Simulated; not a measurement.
# BeAl2Cl3: from a guess to a relaxed structure, part 3 of 3

Where does this trial cell of BeAl2Cl3 go when cell and atoms are let free?

DFT PBE, scalar-relativistic, plane waves, PAW. The steps go on from the part before.

## (4) Relaxation on the finer mesh

The end of the coarse run is made exact in the group found at a tolerance of 0.06 Å and reduced to its primitive cell.

input.yaml reads:

```yaml
crystal:
  lattice:
    - [3.2030919511, 0.0, 0.0]
    - [-1.6015459756, 2.7739590003, 0.0]
    - [0.0, 0.0, 14.6651443115]
  atoms:
    - { symbol: Be, position: [0.0, 0.0, 0.5] }
    - { symbol: Al, position: [0.3333333333, 0.6666666667, 0.8542254053] }
    - { symbol: Al, position: [0.6666666667, 0.3333333333, 0.1457745947] }
    - { symbol: Cl, position: [0.6666666667, 0.3333333333, 0.5866299746] }
    - { symbol: Cl, position: [0.0, 0.0, 0.0] }
    - { symbol: Cl, position: [0.3333333333, 0.6666666667, 0.4133700254] }
basis:
  ecutwfc: 420
kpoints:
  mp_grid: { grid: [15, 15, 4] }
hamiltonian:
  xc: pbe
scf:
  occupations: { method: gaussian, width: 0.1 }
output:
  forces: true
  stress: true
  eigenvalues: true
relax:
  adjacent_minimum: "off"
  f_tol: 0.01
  max_steps: 80
  cell: { stress_tol: 0.05 }
```

The run is started by

```console
$ dft run input.yaml --threads 1 --pin off --max-ram 2048MiB --backend cpu --events-out ev --progress --plain --runs-dir out
```

The program printed:

```text
Warning: RAYON_NUM_THREADS=1 ignored (pool sized by the plan → 1); use --threads N
Engine: dft, aarch64-unknown-linux-gnu
Pseudopotentials: kind: paw
Pseudopotential: Be, paw, valence charge 2, recommended cutoff 420 eV (normal), Be.paw
Pseudopotential: Al, paw, valence charge 3, recommended cutoff 420 eV (normal), Al.paw
Pseudopotential: Cl, paw, valence charge 7, recommended cutoff 420 eV (normal), Cl.paw
Functional definition: PBE
  parameter kappa = 0.804
  parameter beta = 0.06672455060314922
  exchange = pbe_x(kappa = kappa, mu = beta*pi^2/3)
  correlation = pbe_c(beta = beta)
Crystal: 6 atoms, lattice volume = 130.303 Å³
Basis set: ecut = 420 eV, 2593 PW (Γ), exchange–correlation on 48×48×200 points (8 copies of the dense FFT grid, shifted against one another)
Bands: 21, of which v1, the nominal top of the filled ones, is band 15 counted from 1 (14 counted from 0)
Symmetry: 12 space group operations
Space group: P-3m1 (ITA 164), of the structure as read, at distance tolerance 5.1e-5 Å
k-points: 100 of 900
Non-local potential: Be, projectors of the file, l = 0: 2, l = 1: 2, l = 2: 1
Non-local potential: Al, projectors of the file, l = 0: 2, l = 1: 2, l = 2: 1
Non-local potential: Cl, projectors of the file, l = 0: 2, l = 1: 2, l = 2: 2
PAW form: soft (Blöchl's): semilocal exchange-correlation on the pseudo side does not see the compensation charge
PAW one-centre angular grid: Be, 110 points (default); XC on 64 Gauss nodes
PAW one-centre angular grid: Al, 110 points (default); XC on 64 Gauss nodes
PAW one-centre angular grid: Cl, 110 points (default); XC on 64 Gauss nodes
Initial density: superposition of atomic densities (neutral atoms: chi_scale 0, normalization atom), corrected by the library's trained network
Initial wavefunctions: pseudopotential atomic-orbital guess
Functional: x = pbe(κ = 0.804, μ = 0.2195149727645171), c = pbe(β = 0.06672455060314922)
SCF iter   1: F=—  HF=-4409.305161 eV  |F-HF|=—  |Δ(HF+E_count)|=         —  Δρ=2.66e-3  dr2=4.48e-2  ethr=1.77e-3  ⟨swp⟩=8.8  Hψ=13179  notcnv=0
preconditioner: auto → LDOS  [metal: Δε(μ)=0.054 eV  Ē_g=10.233 eV  σ=0.100 eV  W_gap=0.29  n_scr=8 (ndim 8)  ℏωp=17.3 eV  f_vac=0.014  D(μ)=1.71/eV (n_scr^D=6)  β→1.0]
SCF iter   2: F=—  HF=-4409.283770 eV  |F-HF|=—  |Δ(HF+E_count)|=   2.14e-2  Δρ=1.64e-3  dr2=5.99e-3  ethr=1.55e-4  ⟨swp⟩=2.1  Hψ=4372  notcnv=0  defer=116
SCF iter   3: F=—  HF=-4409.282999 eV  |F-HF|=—  |Δ(HF+E_count)|=   7.71e-4  Δρ=9.38e-4  dr2=1.57e-3  ethr=2.07e-5  ⟨swp⟩=2.0  Hψ=3289  notcnv=0  defer=116
SCF iter   4: F=—  HF=-4409.282628 eV  |F-HF|=—  |Δ(HF+E_count)|=   3.71e-4  Δρ=2.16e-4  dr2=2.90e-4  ethr=5.43e-6  ⟨swp⟩=2.0  Hψ=3245  notcnv=0  defer=114
SCF iter   5: F=—  HF=-4409.282571 eV  |F-HF|=—  |Δ(HF+E_count)|=   5.70e-5  Δρ=1.68e-4  dr2=7.50e-5  ethr=1.00e-6  ⟨swp⟩=2.0  Hψ=2896  notcnv=0  defer=114
SCF iter   6: F=—  HF=-4409.282541 eV  |F-HF|=—  |Δ(HF+E_count)|=   3.05e-5  Δρ=3.92e-5  dr2=3.67e-6  ethr=2.59e-7  ⟨swp⟩=2.0  Hψ=2903  notcnv=0  defer=109
SCF iter   7: F=—  HF=-4409.282541 eV  |F-HF|=—  |Δ(HF+E_count)|=   2.82e-7  Δρ=1.30e-5  dr2=4.20e-7  ethr=1.26e-8  ⟨swp⟩=2.9  Hψ=3060  notcnv=0  defer=109
SCF iter   8: F=-4409.282541 eV  HF=-4409.282541 eV  |F-HF|=1.09e-9  |Δ(HF+E_count)|=   9.37e-8  Δρ=2.40e-6  dr2=1.10e-8  ethr=3.45e-10  ⟨swp⟩=9.9  Hψ=9902  notcnv=0
SCF 1 converged in 8 iterations: F = -4409.282541 eV  dr2 = 1.10e-8
relax step   1: F+E_penalty+E_count = -4409.28254105 eV  Δ(F+E_penalty+E_count) = +0.000e0 eV  max|allowed force component| = 5.773e-2 eV/Å  Δτ_max = 0.0000 Å  P = +0.006 GPa  Ω = 130.303 Å³  (8 SCF iters, dr2 threshold 1.00e-7 eV, accepted)
Crystal: 6 atoms, lattice volume = 130.086 Å³
Basis set: ecut = 420 eV, 2605 PW (Γ), exchange–correlation on 48×48×200 points (8 copies of the dense FFT grid, shifted against one another)
Initial density: handed on by an earlier stage of this run
Initial wavefunctions: those handed on with the density
iter 1 solved again at ethr=1.89e-6 eV; its pass at ethr=3.10e-3 eV (dr2=5.49e-4 eV) is discarded
SCF iter   1: F=—  HF=-4409.283747 eV  |F-HF|=—  |Δ(HF+E_count)|=         —  Δρ=5.00e-4  dr2=6.37e-4  ethr=1.89e-6  ⟨swp⟩=3.3  Hψ=13643  notcnv=0
preconditioner: auto → LDOS  [metal: Δε(μ)=0.007 eV  Ē_g=8.184 eV  σ=0.100 eV  W_gap=0.04  n_scr=8 (ndim 8)  ℏωp=15.6 eV  f_vac=0.021  D(μ)=1.64/eV (n_scr^D=6)  β→1.0]
SCF iter   2: F=—  HF=-4409.283585 eV  |F-HF|=—  |Δ(HF+E_count)|=   1.62e-4  Δρ=2.24e-4  dr2=1.13e-4  ethr=1.89e-6  ⟨swp⟩=2.0  Hψ=3357  notcnv=0
SCF iter   3: F=—  HF=-4409.283603 eV  |F-HF|=—  |Δ(HF+E_count)|=   1.76e-5  Δρ=1.90e-4  dr2=1.53e-4  ethr=3.89e-7  ⟨swp⟩=2.5  Hψ=3909  notcnv=0
SCF iter   4: F=—  HF=-4409.283565 eV  |F-HF|=—  |Δ(HF+E_count)|=   3.79e-5  Δρ=5.22e-5  dr2=9.23e-6  ethr=3.89e-7  ⟨swp⟩=2.0  Hψ=2910  notcnv=0
SCF iter   5: F=-4409.283563 eV  HF=-4409.283563 eV  |F-HF|=4.94e-8  |Δ(HF+E_count)|=   2.16e-6  Δρ=1.11e-5  dr2=1.61e-7  ethr=1.14e-9  ⟨swp⟩=5.0  Hψ=10420  notcnv=0
SCF 2 converged in 5 iterations: F = -4409.283563 eV  dr2 = 1.61e-7
relax step   2: F+E_penalty+E_count = -4409.28356304 eV  Δ(F+E_penalty+E_count) = -1.022e-3 eV  max|allowed force component| = 3.599e-2 eV/Å  Δτ_max = 0.0140 Å  P = +0.003 GPa  Ω = 130.086 Å³  energy of the carried Pulay correction = +1.514e-5 eV  (5 SCF iters, dr2 threshold 3.32e-7 eV, accepted)
Crystal: 6 atoms, lattice volume = 130.596 Å³
iter 1 solved again at ethr=1.21e-6 eV; its pass at ethr=3.10e-3 eV (dr2=3.50e-4 eV) is discarded
SCF iter   1: F=—  HF=-4409.284165 eV  |F-HF|=—  |Δ(HF+E_count)|=         —  Δρ=3.65e-4  dr2=3.49e-4  ethr=1.21e-6  ⟨swp⟩=2.7  Hψ=12309  notcnv=0
preconditioner: auto → LDOS  [metal: Δε(μ)=0.006 eV  Ē_g=8.185 eV  σ=0.100 eV  W_gap=0.04  n_scr=8 (ndim 8)  ℏωp=15.6 eV  f_vac=0.024  D(μ)=1.64/eV (n_scr^D=6)  β→1.0]
SCF iter   2: F=—  HF=-4409.284104 eV  |F-HF|=—  |Δ(HF+E_count)|=   6.05e-5  Δρ=1.93e-4  dr2=1.05e-4  ethr=1.20e-6  ⟨swp⟩=2.0  Hψ=3087  notcnv=0
SCF iter   3: F=—  HF=-4409.284106 eV  |F-HF|=—  |Δ(HF+E_count)|=   1.16e-6  Δρ=1.23e-4  dr2=6.84e-5  ethr=3.63e-7  ⟨swp⟩=2.1  Hψ=3154  notcnv=0
SCF iter   4: F=—  HF=-4409.284085 eV  |F-HF|=—  |Δ(HF+E_count)|=   2.01e-5  Δρ=3.33e-5  dr2=4.68e-6  ethr=2.36e-7  ⟨swp⟩=2.0  Hψ=2890  notcnv=0
SCF iter   5: F=—  HF=-4409.284085 eV  |F-HF|=—  |Δ(HF+E_count)|=   5.90e-7  Δρ=1.15e-5  dr2=3.49e-7  ethr=1.61e-8  ⟨swp⟩=2.5  Hψ=3179  notcnv=0
SCF iter   6: F=-4409.284085 eV  HF=-4409.284085 eV  |F-HF|=5.26e-10  |Δ(HF+E_count)|=   1.34e-9  Δρ=2.63e-6  dr2=1.12e-8  ethr=2.79e-10  ⟨swp⟩=5.2  Hψ=8002  notcnv=0
SCF 3 converged in 6 iterations: F = -4409.284085 eV  dr2 = 1.12e-8
relax step   3: F+E_penalty+E_count = -4409.28408482 eV  Δ(F+E_penalty+E_count) = -5.218e-4 eV  max|allowed force component| = 6.091e-3 eV/Å  Δτ_max = 0.0097 Å  P = +0.031 GPa  Ω = 130.596 Å³  energy of the carried Pulay correction = -2.031e-5 eV  (6 SCF iters, dr2 threshold 8.10e-8 eV, accepted)
[... 11 lines left out ...]
relax step   4: F+E_penalty+E_count = -4409.28426445 eV  Δ(F+E_penalty+E_count) = -1.796e-4 eV  max|allowed force component| = 9.965e-3 eV/Å  Δτ_max = 0.0087 Å  P = +0.031 GPa  Ω = 131.077 Å³  energy of the carried Pulay correction = -5.357e-5 eV  (7 SCF iters, dr2 threshold 1.40e-8 eV, accepted)
[... 10 lines left out ...]
relax step   5: F+E_penalty+E_count = -4409.28434119 eV  Δ(F+E_penalty+E_count) = -7.674e-5 eV  max|allowed force component| = 5.381e-3 eV/Å  Δτ_max = 0.0031 Å  P = +0.021 GPa  Ω = 131.282 Å³  energy of the carried Pulay correction = -6.766e-5 eV  (6 SCF iters, dr2 threshold 2.57e-8 eV, accepted)
[... 12 lines left out ...]
relax step   6: F+E_penalty+E_count = -4409.28451488 eV  Δ(F+E_penalty+E_count) = -1.737e-4 eV  max|allowed force component| = 4.485e-4 eV/Å  Δτ_max = 0.0199 Å  P = +0.001 GPa  Ω = 132.536 Å³  energy of the carried Pulay correction = -1.537e-4 eV  (7 SCF iters, dr2 threshold 1.24e-8 eV, accepted)
[... 12 lines left out ...]
relax step   7: F+E_penalty+E_count = -4409.28450664 eV  Δ(F+E_penalty+E_count) = +8.246e-6 eV  max|allowed force component| = 1.820e-4 eV/Å  Δτ_max = 0.0041 Å  P = +0.000 GPa  Ω = 132.790 Å³  energy of the carried Pulay correction = -1.710e-4 eV  (8 SCF iters, accepted)
Basis set: ecut = 420 eV, 2631 PW (Γ), exchange–correlation on 48×48×216 points (8 copies of the dense FFT grid, shifted against one another)
Initial wavefunctions: pseudopotential atomic-orbital guess (no wavefunctions were taken with the density)
iter 1 solved again at ethr=1.04e-6 eV; its pass at ethr=3.10e-3 eV (dr2=3.00e-4 eV) is discarded
SCF iter   1: F=—  HF=-4409.284702 eV  |F-HF|=—  |Δ(HF+E_count)|=         —  Δρ=1.43e-5  dr2=1.90e-8  ethr=1.04e-6  ⟨swp⟩=3.1  Hψ=18504  notcnv=0
eigensolver tolerance schedule: the retry pair's looser diagonalisation over-reported the residual by 15760.09 of it (diagonalisation noise at an unbounded share of the residual, at the tolerance the schedule requests for it); recorded, not acted on — ethr = c·dr2/N_el stays at c = 1.0e-1
preconditioner: auto → LDOS  [metal: Δε(μ)=0.005 eV  Ē_g=8.177 eV  σ=0.100 eV  W_gap=0.03  n_scr=10 (ndim 8)  ℏωp=15.5 eV  f_vac=0.044  D(μ)=1.64/eV (n_scr^D=6)  β→1.0]
SCF iter   2: F=—  HF=-4409.284701 eV  |F-HF|=—  |Δ(HF+E_count)|=   9.48e-7  Δρ=1.51e-6  dr2=4.35e-9  ethr=6.57e-11  ⟨swp⟩=3.2  Hψ=4678  notcnv=0
SCF iter   3: F=—  HF=-4409.284701 eV  |F-HF|=—  |Δ(HF+E_count)|=   2.03e-9  Δρ=1.34e-6  dr2=7.65e-9  ethr=1.50e-11  ⟨swp⟩=2.2  Hψ=3585  notcnv=0
SCF iter   4: F=—  HF=-4409.284701 eV  |F-HF|=—  |Δ(HF+E_count)|=   1.90e-9  Δρ=2.23e-7  dr2=9.49e-11  ethr=1.50e-11  ⟨swp⟩=2.0  Hψ=2908  notcnv=0
SCF iter   5: F=-4409.284701 eV  HF=-4409.284701 eV  |F-HF|=3.64e-12  |Δ(HF+E_count)|=  7.09e-11  Δρ=7.05e-8  dr2=9.83e-12  ethr=1.00e-12  ⟨swp⟩=5.9  Hψ=8440  notcnv=0
SCF 8 converged in 5 iterations: F = -4409.284701 eV  dr2 = 9.83e-12
relax step   8: F+E_penalty+E_count = -4409.28470127 eV  Δ(F+E_penalty+E_count) = -1.946e-4 eV  max|allowed force component| = 1.900e-4 eV/Å  Δτ_max = 0.0000 Å  P = +0.003 GPa  Ω = 132.790 Å³  stress off target by 6.25e-3 GPa  SCF on the basis re-selected at this cell (its energy is not comparable with the rows above)  (5 SCF iters)
basis re-selected at this cell: Δ(F+E_penalty+E_count) = -1.946e-4 eV, ΔP = +0.002 GPa vs the last step (what re-selecting the basis moved, of the pressure what is left beyond the Pulay correction that the steps carried, after the strain that the cell walked since its last selection, with what the two solves' SCF thresholds leave and, on support functions, any second-order correction that the steps lacked; it is no measure of the basis error at this ecutwfc). The dense FFT grid was sized anew with the basis: this SCF ran on 24×24×108 points, the steps before it on 24×24×100, so part of this shift can come from that change (see relax.cell in the input reference). This SCF's stress stands 6.25e-3 GPa from its target on what of the cell is left free (relax.cell.stress_tol is 5.00e-2 GPa) and its largest allowed force component is 1.90e-4 eV/Å (relax.f_tol is 1.00e-2 eV/Å): within both
SCF converged after 5 iterations
Free energy (F): -4409.284701 eV
Harris-Foulkes:  -4409.284701 eV  (|F-HF|=3.64e-12)
Internal energy: -4409.276488 eV  (E = F + TS)
E sigma→0 (E₀):  -4409.280595 eV
Entropy (-TS):   -0.008213 eV (-1.369 meV/atom)
Fermi energy:    5.231240 eV
--- Per-component energies (eV) ---
  E_band       = -72.999133
  E_kinetic    = 541.635101
  E_local      = -1427.064332  (includes V_loc(G=0)·N_el)
  E_nonlocal   = 111.421499
  E_hartree    = 569.455499
  E_xc         = -416.712399
  E_vxc        = -439.752057  (∫ρ·V_xc dr)
  E_paw        = -2970.776312  (= ΣΔE_a)
  E_vpaw       = 1.849299  (= ΣTr[D̂ρ^β])
  E_aug_tail   = 0.000271  (compensation charges beyond the density's cutoff)
  E_ewald      = -817.235815
  E_smearing   = -0.008213  (= −TS)
  E_closure    = 0.000000  (closes the sum)
  Σ components = -4409.284701   (vs F -4409.284701, Δ=0.00e0)
--- Forces (eV/Å), atoms counted from 1 ---
  atom   1  Be    -0.00000000     0.00000000     0.00000000
  atom   2  Al    -0.00000000     0.00000000    -0.00003349
  atom   3  Al     0.00000000    -0.00000000     0.00003349
  atom   4  Cl     0.00000000    -0.00000000     0.00018999
  atom   5  Cl     0.00000000     0.00000000     0.00000000
  atom   6  Cl    -0.00000000     0.00000000    -0.00018999
  max |Σ_I F_I| component: 4.05e-17 eV/Å
--- Stress (GPa, compression-positive) ---
        0.000763       0.000000       0.000000
        0.000000       0.000763      -0.000000
        0.000000      -0.000000       0.006253
  P = ⅓ Tr σ = 0.0026 GPa (0.026 kbar)
--- Band table (eV; the first three rows and the last of 100) ---
  k-point 0: bands = ["-13.9619", "-12.7609", "-12.1226", "-3.4115", "-2.8966", "-1.1933", "0.1236", "1.0866", "1.0866", "1.2213", "1.2213", "1.4112", "2.6552", "2.6552", "5.5362", "7.6548", "8.0367", "8.6891", "9.2286", "9.2286", "10.6664"]
  k-point 1: bands = ["-13.9619", "-12.7609", "-12.1226", "-3.4166", "-2.8848", "-1.2232", "0.1844", "1.0866", "1.0866", "1.2213", "1.2213", "1.3603", "2.6552", "2.6552", "5.6133", "7.4555", "8.0142", "8.9131", "9.2286", "9.2286", "10.5849"]
  k-point 2: bands = ["-13.9619", "-12.7609", "-12.1226", "-3.4216", "-2.8731", "-1.2519", "0.2480", "1.0866", "1.0866", "1.2213", "1.2213", "1.3053", "2.6552", "2.6552", "5.6995", "7.2760", "8.0065", "9.1046", "9.2286", "9.2286", "10.4924"]
  k-point 99: bands = ["-12.0849", "-12.0849", "-10.8134", "-3.1905", "-2.5583", "-2.5583", "-1.8528", "-0.8968", "-0.8968", "-0.2064", "0.2990", "0.2990", "3.9771", "3.9771", "5.0616", "5.2534", "5.2534", "6.4554", "8.3313", "8.9685", "8.9685"]
--- Relaxed structure (7 steps of the walk, 7 accepted, 1 SCFs on fresh bases) ---
  F+E_penalty+E_count = -4409.28470127 eV   max|allowed force component| = 1.900e-4 eV/Å   (the final SCF, on the basis selected at the relaxed cell)
  cell:  # Å, volume = 132.7896 Å³
    - [3.197747449392033, 2.8819339490656582e-11, 2.1497068731414183e-33]
    - [-1.5988737247209748, 2.769330526045984, 3.561835255640954e-33]
    - [9.842290512629638e-33, 2.451287448428514e-32, 14.994954273313231]
  atoms:
    - { symbol: Be, position: [-6.827779441478017e-35, 1.0626482856040253e-33, 0.5000000000000001] }
    - { symbol: Al, position: [0.3333333333333334, 0.6666666666666667, 0.8563710665179408] }
    - { symbol: Al, position: [0.6666666666666667, 0.3333333333333334, 0.1436289334820593] }
    - { symbol: Cl, position: [0.6666666666666667, 0.3333333333333334, 0.5847104080832736] }
    - { symbol: Cl, position: [-8.542565044298396e-34, -2.293083142608788e-33, -2.635549485807631e-82] }
    - { symbol: Cl, position: [0.3333333333333334, 0.6666666666666667, 0.41528959191672676] }
```

Wall time 2.3 min (1 thread of Arm Neoverse V1, shared host); peak memory 0.53 GiB.

Step by step:

```
step  E - E(step 1) (eV/cell)  largest force component (eV/Å)  pressure (GPa)  volume (Å³)
   1                   0.0000                          0.0577            0.01       130.30
   2                  -0.0010                          0.0360            0.00       130.09
   3                  -0.0015                          0.0061            0.03       130.60
   4                  -0.0017                          0.0100            0.03       131.08
   5                  -0.0018                          0.0054            0.02       131.28
   6                  -0.0020                          0.0004            0.00       132.54
   7                  -0.0020                          0.0002            0.00       132.79
   8                  -0.0022                          0.0002            0.00       132.79
```

Step 1 is the start. Step 8 repeats the geometry before it on a plane-wave basis chosen anew for that cell, so its energy need not be comparable with the rows above.

|  | before | after | change |
| --- | --- | --- | --- |
| a (Å) | 3.203 | 3.198 | -0.2 % |
| b (Å) | 3.203 | 3.198 | -0.2 % |
| c (Å) | 14.665 | 14.995 | +2.2 % |
| volume (Å³/atom) | 21.72 | 22.13 | +1.9 % |
| shortest distance (Å) | 2.244 | 2.241 | -0.1 % |
| space group (0.01 Å) | P-3m1 | P-3m1 | same |

The run keeps the 12 symmetry operations of the start, so it could not have lowered the symmetry.

## (5) Outcome

What follows sums up all 3 parts. Changes of volume or cell count from the first structure of part 1.

| quantity | value |
| --- | --- |
| symmetry at the end (tolerance 0.05 Å) | space group P-3m1 (No. 164) |
| conventional cell | a = 3.198 Å, b = 3.198 Å, c = 14.995 Å, α = 90.00°, β = 90.00°, γ = 120.00° |
| volume | 22.13 Å³/atom |
| energy over the elements (uncorrected; H, N, O, F and Cl as molecules) | -0.53 eV/atom |
| gap on the mesh | none (metal) |

What this shows: The space group P-3m1 (No. 164) is kept, and the volume per atom grows by 30.0 % from the first guess. It lies below the elements, which doesn't yet make it stable: competing phases were not computed in this session. No finished test with a distortion of lower symmetry is shown, so the end may be a saddle point. Spin polarisation is off in the runs that give these values; a magnetic solution could lie lower. Layers here are held mostly by dispersion, which this level lacks, so their spacing and the stiffness across them are unreliable there.
